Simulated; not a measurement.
# HfAl3N: a trial structure relaxed, part 2 of 2

The task: take a trial cell of HfAl3N to zero force and stress.

DFT PBE, scalar-relativistic, plane waves, PAW. Earlier steps stand in the parts before.

## Step 4: Final relaxation

The end of the coarse run is made exact in the group found at a tolerance of 0.06 Å and reduced to its primitive cell.

The input, input.yaml:

```yaml
crystal:
  lattice:
    - [4.1822715778, 0.0, 0.0]
    - [0.0, 4.1822715778, 0.0]
    - [0.0, 0.0, 4.1822715778]
  atoms:
    - { symbol: Hf, position: [0.5, 0.5, 0.5] }
    - { symbol: Al, position: [0.5, 0.0, 0.0] }
    - { symbol: Al, position: [0.0, 0.5, 0.0] }
    - { symbol: Al, position: [0.0, 0.0, 0.5] }
    - { symbol: "N", position: [0.0, 0.0, 0.0] }
basis:
  ecutwfc: 420
kpoints:
  mp_grid: { grid: [10, 10, 10] }
hamiltonian:
  xc: pbe
scf:
  occupations: { method: gaussian, width: 0.1 }
output:
  forces: true
  stress: true
  eigenvalues: true
relax:
  adjacent_minimum: "off"
  f_tol: 0.01
  max_steps: 80
  cell: { stress_tol: 0.05 }
```

Launch:

```
dft run input.yaml --threads 1 --pin off --max-ram 2560MiB --backend cpu --events-out ev --progress --plain --runs-dir out
```

Standard output:

```text
Warning: RAYON_NUM_THREADS=1 ignored (pool sized by the plan → 1); use --threads N
Engine: dft, x86_64-unknown-linux-gnu
Pseudopotentials: kind: paw
Pseudopotential: Hf, paw, valence charge 26, recommended cutoff 420 eV (normal), Hf.paw
Pseudopotential: Al, paw, valence charge 3, recommended cutoff 420 eV (normal), Al.paw
Pseudopotential: N, paw, valence charge 5, recommended cutoff 420 eV (normal), N.paw
Functional definition: PBE
  parameter kappa = 0.804
  parameter beta = 0.06672455060314922
  exchange = pbe_x(kappa = kappa, mu = beta*pi^2/3)
  correlation = pbe_c(beta = beta)
Crystal: 5 atoms, lattice volume = 73.154 Å³
Basis set: ecut = 420 eV, 1365 PW (Γ), exchange–correlation on 60×60×60 points (8 copies of the dense FFT grid, shifted against one another)
Bands: 25, of which v1, the nominal top of the filled ones, is band 20 counted from 1 (19 counted from 0)
Symmetry: 48 space group operations
Space group: Pm-3m (ITA 221), of the structure as read, at distance tolerance 4.2e-5 Å
k-points: 56 of 1000
Non-local potential: Hf, projectors of the file, l = 0: 3, l = 1: 2, l = 2: 2, l = 3: 3
Non-local potential: Al, projectors of the file, l = 0: 2, l = 1: 2, l = 2: 1
Non-local potential: N, projectors of the file, l = 0: 2, l = 1: 2, l = 2: 1
PAW form: soft (Blöchl's): semilocal exchange-correlation on the pseudo side does not see the compensation charge
PAW one-centre angular grid: Hf, 590 points (default); XC on 64 Gauss nodes
PAW one-centre angular grid: Al, 110 points (default); XC on 64 Gauss nodes
PAW one-centre angular grid: N, 110 points (default); XC on 64 Gauss nodes
Initial density: superposition of atomic densities (neutral atoms: chi_scale 0, normalization atom), corrected by the library's trained network
Initial wavefunctions: pseudopotential atomic-orbital guess
Functional: x = pbe(κ = 0.804, μ = 0.2195149727645171), c = pbe(β = 0.06672455060314922)
SCF iter   1: F=—  HF=-17717.695531 eV  |F-HF|=—  |Δ(HF+E_count)|=         —  Δρ=6.59e-3  dr2=1.14e-1  ethr=1.77e-3  ⟨swp⟩=6.4  Hψ=6099  notcnv=0
preconditioner: auto → Kerker (q_TF=auto, 2.467 Å⁻¹)  [metal: Δε(μ)=0.007 eV  Ē_g=10.088 eV  σ=0.100 eV  W_gap=0.04  n_scr=18 (ndim 8)  ℏωp=24.6 eV  f_vac=0.000  D(μ)=9.26/eV (n_scr^D=146)]
SCF iter   2: F=—  HF=-17717.680499 eV  |F-HF|=—  |Δ(HF+E_count)|=   1.50e-2  Δρ=3.97e-3  dr2=4.24e-2  ethr=2.84e-4  ⟨swp⟩=1.0  Hψ=1849  notcnv=0
SCF iter   3: F=—  HF=-17717.672745 eV  |F-HF|=—  |Δ(HF+E_count)|=   7.75e-3  Δρ=1.09e-3  dr2=1.80e-3  ethr=1.06e-4  ⟨swp⟩=2.0  Hψ=2227  notcnv=0
SCF iter   4: F=—  HF=-17717.670638 eV  |F-HF|=—  |Δ(HF+E_count)|=   2.11e-3  Δρ=5.89e-4  dr2=3.25e-4  ethr=4.49e-6  ⟨swp⟩=2.0  Hψ=2521  notcnv=0
SCF iter   5: F=—  HF=-17717.670552 eV  |F-HF|=—  |Δ(HF+E_count)|=   8.54e-5  Δρ=8.55e-5  dr2=5.68e-6  ethr=8.12e-7  ⟨swp⟩=2.0  Hψ=2479  notcnv=0
SCF iter   6: F=—  HF=-17717.671123 eV  |F-HF|=—  |Δ(HF+E_count)|=   5.71e-4  Δρ=4.59e-5  dr2=1.83e-6  ethr=1.42e-8  ⟨swp⟩=2.0  Hψ=2516  notcnv=0  defer=2
SCF iter   7: F=-17717.671123 eV  HF=-17717.671123 eV  |F-HF|=1.32e-8  |Δ(HF+E_count)|=   4.78e-7  Δρ=8.32e-6  dr2=5.22e-8  ethr=2.50e-10  ⟨swp⟩=3.8  Hψ=6101  notcnv=0
SCF 1 converged in 7 iterations: F = -17717.671123 eV  dr2 = 5.22e-8
relax step   1: F+E_penalty+E_count = -17717.67112264 eV  Δ(F+E_penalty+E_count) = +0.000e0 eV  max|allowed force component| = 1.044e-28 eV/Å  Δτ_max = 0.0000 Å  P = +0.447 GPa  Ω = 73.154 Å³  (7 SCF iters, dr2 threshold 1.00e-7 eV, accepted)
Crystal: 5 atoms, lattice volume = 73.404 Å³
Initial density: handed on by an earlier stage of this run
Initial wavefunctions: those handed on with the density
iter 1 solved again at ethr=4.06e-7 eV; its pass at ethr=3.10e-3 eV (dr2=1.62e-4 eV) is discarded
SCF iter   1: F=—  HF=-17717.670736 eV  |F-HF|=—  |Δ(HF+E_count)|=         —  Δρ=3.28e-4  dr2=1.55e-4  ethr=4.06e-7  ⟨swp⟩=2.2  Hψ=6862  notcnv=0
preconditioner: auto → Kerker (q_TF=auto, 2.466 Å⁻¹)  [metal: Δε(μ)=0.005 eV  Ē_g=10.016 eV  σ=0.100 eV  W_gap=0.03  n_scr=18 (ndim 8)  ℏωp=24.5 eV  f_vac=0.000  D(μ)=8.95/eV (n_scr^D=122)]
SCF iter   2: F=—  HF=-17717.671266 eV  |F-HF|=—  |Δ(HF+E_count)|=   5.30e-4  Δρ=1.80e-4  dr2=5.86e-5  ethr=3.88e-7  ⟨swp⟩=1.3  Hψ=1423  notcnv=0
SCF iter   3: F=—  HF=-17717.671248 eV  |F-HF|=—  |Δ(HF+E_count)|=   1.80e-5  Δρ=3.77e-5  dr2=2.53e-6  ethr=1.46e-7  ⟨swp⟩=2.8  Hψ=2214  notcnv=0
iter 4 did not close the SCF: its close was put off for the readings that it lacked (scf_convergence_deferred on its scf_iter line)
SCF iter   4: F=-17717.671246 eV  HF=-17717.671247 eV  |F-HF|=7.66e-7  |Δ(HF+E_count)|=   9.19e-7  Δρ=2.27e-5  dr2=4.48e-7  ethr=6.32e-9  ⟨swp⟩=2.0  Hψ=2527  notcnv=0
iter 5 did not close the SCF: its close was put off for the readings that it lacked (scf_convergence_deferred on its scf_iter line)
SCF iter   5: F=-17717.671247 eV  HF=-17717.671247 eV  |F-HF|=4.87e-8  |Δ(HF+E_count)|=   2.69e-7  Δρ=9.21e-6  dr2=8.41e-8  ethr=1.12e-9  ⟨swp⟩=2.6  Hψ=2531  notcnv=0
SCF iter   6: F=-17717.671247 eV  HF=-17717.671247 eV  |F-HF|=4.50e-9  |Δ(HF+E_count)|=   3.00e-8  Δρ=1.99e-6  dr2=4.74e-9  ethr=2.10e-10  ⟨swp⟩=2.0  Hψ=4164  notcnv=0
SCF 2 converged in 6 iterations: F = -17717.671247 eV  dr2 = 4.74e-9
relax step   2: F+E_penalty+E_count = -17717.67124670 eV  Δ(F+E_penalty+E_count) = -1.241e-4 eV  max|allowed force component| = 3.228e-30 eV/Å  Δτ_max = 0.0000 Å  P = +0.047 GPa  Ω = 73.404 Å³  energy of the carried Pulay correction = -2.602e-4 eV  (6 SCF iters, dr2 threshold 4.99e-7 eV, accepted)
Initial wavefunctions: pseudopotential atomic-orbital guess (no wavefunctions were taken with the density)
iter 1 solved again at ethr=6.26e-9 eV; its pass at ethr=3.10e-3 eV (dr2=2.50e-6 eV) is discarded
SCF iter   1: F=—  HF=-17717.670935 eV  |F-HF|=—  |Δ(HF+E_count)|=         —  Δρ=1.12e-5  dr2=3.36e-8  ethr=6.26e-9  ⟨swp⟩=3.3  Hψ=10172  notcnv=0
preconditioner: auto → Kerker (q_TF=auto, 2.466 Å⁻¹)  [metal: Δε(μ)=0.006 eV  Ē_g=10.018 eV  σ=0.100 eV  W_gap=0.03  n_scr=18 (ndim 8)  ℏωp=24.5 eV  f_vac=0.000  D(μ)=8.96/eV (n_scr^D=122)]
SCF iter   2: F=—  HF=-17717.671495 eV  |F-HF|=—  |Δ(HF+E_count)|=   5.60e-4  Δρ=6.29e-6  dr2=1.49e-8  ethr=8.39e-11  ⟨swp⟩=3.1  Hψ=2901  notcnv=0
SCF iter   3: F=—  HF=-17717.671495 eV  |F-HF|=—  |Δ(HF+E_count)|=   3.78e-9  Δρ=3.11e-6  dr2=3.15e-9  ethr=3.71e-11  ⟨swp⟩=2.2  Hψ=1988  notcnv=0
SCF iter   4: F=—  HF=-17717.671495 eV  |F-HF|=—  |Δ(HF+E_count)|=   2.39e-9  Δρ=5.60e-7  dr2=1.77e-10  ethr=7.88e-12  ⟨swp⟩=2.0  Hψ=2297  notcnv=0
SCF iter   5: F=—  HF=-17717.671495 eV  |F-HF|=—  |Δ(HF+E_count)|=  9.82e-11  Δρ=3.42e-7  dr2=8.18e-11  ethr=1.00e-12  ⟨swp⟩=2.0  Hψ=2078  notcnv=0
SCF iter   6: F=-17717.671495 eV  HF=-17717.671495 eV  |F-HF|=3.64e-12  |Δ(HF+E_count)|=  3.27e-11  Δρ=1.06e-7  dr2=9.23e-12  ethr=1.00e-12  ⟨swp⟩=4.0  Hψ=4463  notcnv=0
SCF 3 converged in 6 iterations: F = -17717.671495 eV  dr2 = 9.23e-12
relax step   3: F+E_penalty+E_count = -17717.67149506 eV  Δ(F+E_penalty+E_count) = -2.484e-4 eV  max|allowed force component| = 6.672e-30 eV/Å  Δτ_max = 0.0000 Å  P = +0.052 GPa  Ω = 73.404 Å³  stress off target by 5.20e-2 GPa  SCF on the basis re-selected at this cell (its energy is not comparable with the rows above)  (6 SCF iters)
basis re-selected at this cell: Δ(F+E_penalty+E_count) = -2.484e-4 eV, ΔP = +0.005 GPa vs the last step (what re-selecting the basis moved, of the pressure what is left beyond the Pulay correction that the steps carried, after the strain that the cell walked since its last selection, with what the two solves' SCF thresholds leave and, on support functions, any second-order correction that the steps lacked; it is no measure of the basis error at this ecutwfc). This SCF's stress stands 5.20e-2 GPa from its target on what of the cell is left free (relax.cell.stress_tol is 5.00e-2 GPa) and its largest allowed force component is 6.67e-30 eV/Å (relax.f_tol is 1.00e-2 eV/Å): not within both, so this SCF does not close the relaxation
Crystal: 5 atoms, lattice volume = 73.437 Å³
iter 1 solved again at ethr=7.38e-9 eV; its pass at ethr=3.10e-3 eV (dr2=2.95e-6 eV) is discarded
SCF iter   1: F=—  HF=-17717.670907 eV  |F-HF|=—  |Δ(HF+E_count)|=         —  Δρ=4.59e-5  dr2=2.84e-6  ethr=7.38e-9  ⟨swp⟩=2.3  Hψ=6869  notcnv=0
preconditioner: auto → Kerker (q_TF=auto, 2.466 Å⁻¹)  [metal: Δε(μ)=0.006 eV  Ē_g=10.016 eV  σ=0.100 eV  W_gap=0.03  n_scr=18 (ndim 8)  ℏωp=24.5 eV  f_vac=0.000  D(μ)=8.95/eV (n_scr^D=122)]
SCF iter   2: F=—  HF=-17717.671467 eV  |F-HF|=—  |Δ(HF+E_count)|=   5.60e-4  Δρ=2.21e-5  dr2=9.49e-7  ethr=7.10e-9  ⟨swp⟩=2.0  Hψ=2290  notcnv=0
SCF iter   3: F=—  HF=-17717.671467 eV  |F-HF|=—  |Δ(HF+E_count)|=   2.80e-7  Δρ=7.07e-6  dr2=7.98e-8  ethr=2.37e-9  ⟨swp⟩=2.3  Hψ=1859  notcnv=0
SCF iter   4: F=—  HF=-17717.671467 eV  |F-HF|=—  |Δ(HF+E_count)|=   2.26e-8  Δρ=3.54e-6  dr2=8.71e-9  ethr=2.00e-10  ⟨swp⟩=2.0  Hψ=2528  notcnv=0
iter 5 did not close the SCF: its close was put off for the readings that it lacked (scf_convergence_deferred on its scf_iter line)
SCF iter   5: F=-17717.671467 eV  HF=-17717.671467 eV  |F-HF|=1.33e-9  |Δ(HF+E_count)|=   5.22e-9  Δρ=1.59e-6  dr2=2.02e-9  ethr=2.18e-11  ⟨swp⟩=2.1  Hψ=2125  notcnv=0
SCF iter   6: F=-17717.671467 eV  HF=-17717.671467 eV  |F-HF|=9.82e-11  |Δ(HF+E_count)|=  7.64e-10  Δρ=3.57e-7  dr2=1.43e-10  ethr=5.05e-12  ⟨swp⟩=1.9  Hψ=4371  notcnv=0
SCF 4 converged in 6 iterations: F = -17717.671467 eV  dr2 = 1.43e-10
relax step   4: F+E_penalty+E_count = -17717.67146652 eV  Δ(F+E_penalty+E_count) = +2.854e-5 eV  max|allowed force component| = 1.335e-29 eV/Å  Δτ_max = 0.0000 Å  P = +0.001 GPa  Ω = 73.437 Å³  energy of the carried Pulay correction = -3.391e-5 eV  (6 SCF iters, dr2 threshold 6.77e-9 eV, accepted)
iter 1 solved again at ethr=5.96e-9 eV; its pass at ethr=3.10e-3 eV (dr2=2.38e-6 eV) is discarded
SCF iter   1: F=—  HF=-17717.670916 eV  |F-HF|=—  |Δ(HF+E_count)|=         —  Δρ=6.60e-6  dr2=2.63e-8  ethr=5.96e-9  ⟨swp⟩=3.3  Hψ=10176  notcnv=0
preconditioner: auto → Kerker (q_TF=auto, 2.466 Å⁻¹)  [metal: Δε(μ)=0.006 eV  Ē_g=10.016 eV  σ=0.100 eV  W_gap=0.03  n_scr=18 (ndim 8)  ℏωp=24.5 eV  f_vac=0.000  D(μ)=8.96/eV (n_scr^D=122)]
SCF iter   2: F=—  HF=-17717.671477 eV  |F-HF|=—  |Δ(HF+E_count)|=   5.60e-4  Δρ=3.51e-6  dr2=8.53e-9  ethr=6.58e-11  ⟨swp⟩=3.1  Hψ=2862  notcnv=0
SCF iter   3: F=—  HF=-17717.671477 eV  |F-HF|=—  |Δ(HF+E_count)|=  3.24e-10  Δρ=2.24e-6  dr2=3.42e-9  ethr=2.13e-11  ⟨swp⟩=1.0  Hψ=1400  notcnv=0
SCF iter   4: F=—  HF=-17717.671477 eV  |F-HF|=—  |Δ(HF+E_count)|=  1.09e-11  Δρ=7.43e-7  dr2=3.36e-10  ethr=8.55e-12  ⟨swp⟩=2.0  Hψ=1794  notcnv=0
SCF iter   5: F=—  HF=-17717.671477 eV  |F-HF|=—  |Δ(HF+E_count)|=  4.73e-11  Δρ=4.35e-7  dr2=1.15e-10  ethr=1.00e-12  ⟨swp⟩=1.0  Hψ=1400  notcnv=0
SCF iter   6: F=-17717.671477 eV  HF=-17717.671477 eV  |F-HF|=1.09e-11  |Δ(HF+E_count)|=  1.46e-11  Δρ=1.84e-7  dr2=2.34e-11  ethr=1.00e-12  ⟨swp⟩=3.9  Hψ=3967  notcnv=0
SCF 5 converged in 6 iterations: F = -17717.671477 eV  dr2 = 2.34e-11
relax step   5: F+E_penalty+E_count = -17717.67147691 eV  Δ(F+E_penalty+E_count) = -1.039e-5 eV  max|allowed force component| = 1.141e-29 eV/Å  Δτ_max = 0.0000 Å  P = +0.001 GPa  Ω = 73.437 Å³  stress off target by 9.38e-4 GPa  SCF on the basis re-selected at this cell (its energy is not comparable with the rows above)  (6 SCF iters)
basis re-selected at this cell: Δ(F+E_penalty+E_count) = -1.039e-5 eV, ΔP = +0.000 GPa vs the last step (what re-selecting the basis moved, of the pressure what is left beyond the Pulay correction that the steps carried, after the strain that the cell walked since its last selection, with what the two solves' SCF thresholds leave and, on support functions, any second-order correction that the steps lacked; it is no measure of the basis error at this ecutwfc). This SCF's stress stands 9.38e-4 GPa from its target on what of the cell is left free (relax.cell.stress_tol is 5.00e-2 GPa) and its largest allowed force component is 1.14e-29 eV/Å (relax.f_tol is 1.00e-2 eV/Å): within both
SCF converged after 6 iterations
Free energy (F): -17717.671477 eV
Harris-Foulkes:  -17717.671477 eV  (|F-HF|=1.09e-11)
Internal energy: -17717.626698 eV  (E = F + TS)
E sigma→0 (E₀):  -17717.649087 eV
Entropy (-TS):   -0.044779 eV (-8.956 meV/atom)
Fermi energy:    12.221775 eV
--- Per-component energies (eV) ---
  E_band       = -68.348551
  E_kinetic    = 629.100655
  E_local      = -7095.810573  (includes V_loc(G=0)·N_el)
  E_nonlocal   = -1169.177886
  E_hartree    = 3302.453068
  E_xc         = -480.902885
  E_vxc        = -431.749501  (∫ρ·V_xc dr)
  E_paw        = -8455.867724  (= ΣΔE_a)
  E_vpaw       = 1394.382610  (= ΣTr[D̂ρ^β])
  E_aug_tail   = 0.000086  (compensation charges beyond the density's cutoff)
  E_ewald      = -4447.421439
  E_smearing   = -0.044779  (= −TS)
  E_closure    = -0.000000  (closes the sum)
  Σ components = -17717.671477   (vs F -17717.671477, Δ=0.00e0)
--- Forces (eV/Å), atoms counted from 1 ---
  atom   1  Hf     0.00000000     0.00000000    -0.00000000
  atom   2  Al     0.00000000    -0.00000000     0.00000000
  atom   3  Al     0.00000000    -0.00000000     0.00000000
  atom   4  Al    -0.00000000     0.00000000     0.00000000
  atom   5  N      0.00000000     0.00000000     0.00000000
  max |Σ_I F_I| component: 1.66e-29 eV/Å
--- Stress (GPa, compression-positive) ---
        0.000938      -0.000000       0.000000
       -0.000000       0.000938       0.000000
        0.000000       0.000000       0.000938
  P = ⅓ Tr σ = 0.0009 GPa (0.009 kbar)
--- Band table (eV; the first three rows and the last of 56) ---
  k-point 0: bands = ["-49.3740", "-18.0759", "-18.0759", "-18.0759", "-3.6188", "0.6177", "0.6177", "0.6177", "0.6216", "0.6216", "0.6216", "0.6404", "5.2308", "6.6741", "6.6741", "6.6741", "9.1434", "9.1434", "13.2467", "13.2467", "13.2467", "14.6659", "14.6659", "14.6659", "17.0219"]
  k-point 1: bands = ["-49.3740", "-18.0787", "-18.0757", "-18.0757", "-3.5944", "0.6174", "0.6180", "0.6180", "0.6214", "0.6218", "0.6218", "0.6403", "5.0346", "6.6822", "6.6822", "6.7332", "9.2160", "9.4302", "13.1252", "13.1252", "13.2843", "14.4258", "14.5336", "14.5336", "15.8164"]
  k-point 2: bands = ["-49.3739", "-18.0859", "-18.0751", "-18.0751", "-3.5289", "0.6167", "0.6184", "0.6184", "0.6208", "0.6225", "0.6225", "0.6400", "4.5797", "6.7038", "6.7038", "6.9563", "9.4282", "10.0472", "12.8863", "12.8863", "13.3878", "13.9280", "14.1614", "14.1614", "14.6300"]
  k-point 55: bands = ["-49.3730", "-18.0975", "-18.0975", "-18.0975", "-2.9848", "0.6174", "0.6174", "0.6174", "0.6257", "0.6257", "0.6257", "0.6408", "5.0616", "5.0616", "5.0616", "9.4123", "9.4123", "9.4123", "11.8845", "12.2994", "12.2994", "12.2994", "15.1214", "15.1214", "16.7128"]
--- Relaxed structure (3 steps of the walk, 3 accepted, 2 SCFs on fresh bases) ---
  F+E_penalty+E_count = -17717.67147691 eV   max|allowed force component| = 1.141e-29 eV/Å   (the final SCF, on the basis selected at the relaxed cell)
  cell:  # Å, volume = 73.4365 Å³
    - [4.1876528650200875, 5.294426556103583e-34, 0.0]
    - [5.294426556103583e-34, 4.1876528650200875, 0.0]
    - [0.0, 0.0, 4.1876528650200875]
  atoms:
    - { symbol: Hf, position: [0.5, 0.5, 0.5] }
    - { symbol: Al, position: [0.5, 5.996074704811642e-39, 5.996074705169898e-38] }
    - { symbol: Al, position: [-5.996074705091748e-38, 0.5, -5.996074705178624e-38] }
    - { symbol: Al, position: [-2.9980373525875664e-37, -2.3984298820740685e-38, 0.5] }
    - { symbol: N, position: [-2.9980373521425695e-37, 6.595682175785485e-38, 5.996074705257152e-38] }
```

Run time: 42 s. Hardware: 1 thread of Intel Xeon at 2.70GHz, shared host; peak memory 0.43 GiB.

Step by step:

| step | E - E(step 1) (eV/cell) | largest force component (eV/Å) | pressure (GPa) | volume (Å³) |
| --- | --- | --- | --- | --- |
| 1 | 0.0000 | 0.0000 | 0.45 | 73.15 |
| 2 | -0.0001 | 0.0000 | 0.05 | 73.40 |
| 3 | -0.0004 | 0.0000 | 0.05 | 73.40 |
| 4 | -0.0003 | 0.0000 | 0.00 | 73.44 |
| 5 | -0.0004 | 0.0000 | 0.00 | 73.44 |

Step 1 is the start. Steps 3, 5 each repeat the geometry before them on a plane-wave basis chosen anew, so the energy can jump there without any move.

|  | before | after | change |
| --- | --- | --- | --- |
| a (Å) | 4.182 | 4.188 | +0.1 % |
| b (Å) | 4.182 | 4.188 | +0.1 % |
| c (Å) | 4.182 | 4.188 | +0.1 % |
| volume (Å³/atom) | 14.63 | 14.69 | +0.4 % |
| shortest distance (Å) | 2.091 | 2.094 | +0.1 % |
| space group (0.01 Å) | Pm-3m | Pm-3m | same |

The run keeps the 48 symmetry operations of the start, so it could not have lowered the symmetry.

## Step 5: A further run, with the input changed

The input, input.yaml:

```yaml
crystal:
  lattice:
    - [4.187652865, 0.0, 0.0]
    - [0.0, 4.187652865, 0.0]
    - [0.0, 0.0, 4.187652865]
  atoms:
    - { symbol: Hf, position: [0.5, 0.5, 0.5] }
    - { symbol: Al, position: [0.5, 0.0, 0.0] }
    - { symbol: Al, position: [0.0, 0.5, 0.0] }
    - { symbol: Al, position: [0.0, 0.0, 0.5] }
    - { symbol: "N", position: [0.0, 0.0, 0.0] }
basis:
  ecutwfc: 420
kpoints:
  mp_grid: { grid: [10, 10, 10] }
hamiltonian:
  xc: pbe
scf:
  occupations: { method: methfessel_paxton, width: 5.0 }
  max_iter: 80
output:
  forces: true
  eigenvalues: true
  stress: true
```

Launch:

```
dft run input.yaml --threads 1 --pin off --max-ram 2560MiB --backend cpu --events-out ev --progress --plain --runs-dir out
```

Standard output, shortened:

```text
Warning: RAYON_NUM_THREADS=1 ignored (pool sized by the plan → 1); use --threads N
band count auto-derived: 51 (N_el = 40.0; filled up to band 20; 25 by the electrons, moments and atoms)
[...]
[... 5 set-up lines as earlier in the session ...]
[...]
Crystal: 5 atoms, lattice volume = 73.437 Å³
Basis set: ecut = 420 eV, 1365 PW (Γ), exchange–correlation on 60×60×60 points (8 copies of the dense FFT grid, shifted against one another)
Bands: 51, of which v1, the nominal top of the filled ones, is band 20 counted from 1 (19 counted from 0)
[... 1 set-up line as earlier in the session ...]
[...]
SCF converged after 8 iterations
Stability not checked: this state was not tested for a lower state beside it, because cold or Methfessel-Paxton smearing, or corrected tetrahedra, fill the levels in a way that the test cannot read (fill_not_monotonic; see scf.lower_state_search)
Free energy (F): -17719.013073 eV
[...]
E sigma→0 (E₀):  -17718.749132 eV
Entropy (-TS):   -1.055763 eV (-211.153 meV/atom)
Fermi energy:    12.499319 eV
[...]
--- Forces (eV/Å), atoms counted from 1 ---
  atom   1  Hf     0.00000000    -0.00000000     0.00000000
  atom   2  Al    -0.00000000     0.00000000     0.00000000
  atom   3  Al    -0.00000000     0.00000000     0.00000000
  atom   4  Al    -0.00000000    -0.00000000    -0.00000000
  atom   5  N     -0.00000000     0.00000000    -0.00000000
[...]
--- Stress (GPa, compression-positive) ---
        2.593958      -0.000000       0.000000
       -0.000000       2.593958       0.000000
        0.000000       0.000000       2.593958
  P = ⅓ Tr σ = 2.5940 GPa (25.940 kbar)
--- Band table (eV; the first three rows and the last of 56) ---
[...]
```

Wall time 12 s (1 thread of Intel Xeon at 2.70GHz, shared host); peak memory 0.47 GiB.

## Step 6: A look at that input

The run converged and reported no error. Convergence says nothing about whether the input makes sense.

The suspect setting: scf.occupations.method is methfessel_paxton; scf.occupations.width is 5.0. The width is far wider than usual, so occupations near the Fermi level are blurred and the entropy term grows.

To undo it: set scf.occupations.method to gaussian and scf.occupations.width to 0.1.

| run | ending | energy change | pressure (GPa) | gap (eV) | force (eV/Å) | cycles | time |
| --- | --- | --- | --- | --- | --- | --- | --- |
| step 4 | converged | 0 | 0.0 | 0.00 | 0.00 | - | 42 s |
| altered | converged | -220.0 meV/atom (σ→0) | 2.6 | 0.00 | 0.00 | 8 | 12 s |

Changing the smearing moves the energy by -220.0 meV/atom (σ→0 values), and the pressure goes from 0.0 to 2.6 GPa.

## Step 7: Results

What follows sums up all 2 parts. Changes of volume or cell count from the first structure of part 1.

| quantity | value |
| --- | --- |
| symmetry at the end (tolerance 0.05 Å) | space group Pm-3m (No. 221) |
| conventional cell | a = 4.188 Å, b = 4.188 Å, c = 4.188 Å, α = 90.00°, β = 90.00°, γ = 90.00° |
| volume | 14.69 Å³/atom |
| energy over the elements (uncorrected; H, N, O, F and Cl as molecules) | +0.05 eV/atom |
| gap on the mesh | none (metal) |

**Reading.** The space group Pm-3m (No. 221) is kept, and the volume per atom shrinks by 15.1 % from the first guess. The formation energy of this structure is too near zero to say whether it is bound against the elements. No finished test with a distortion of lower symmetry is shown, so the end may be a saddle point. The runs treat Hf without spin-orbit coupling.
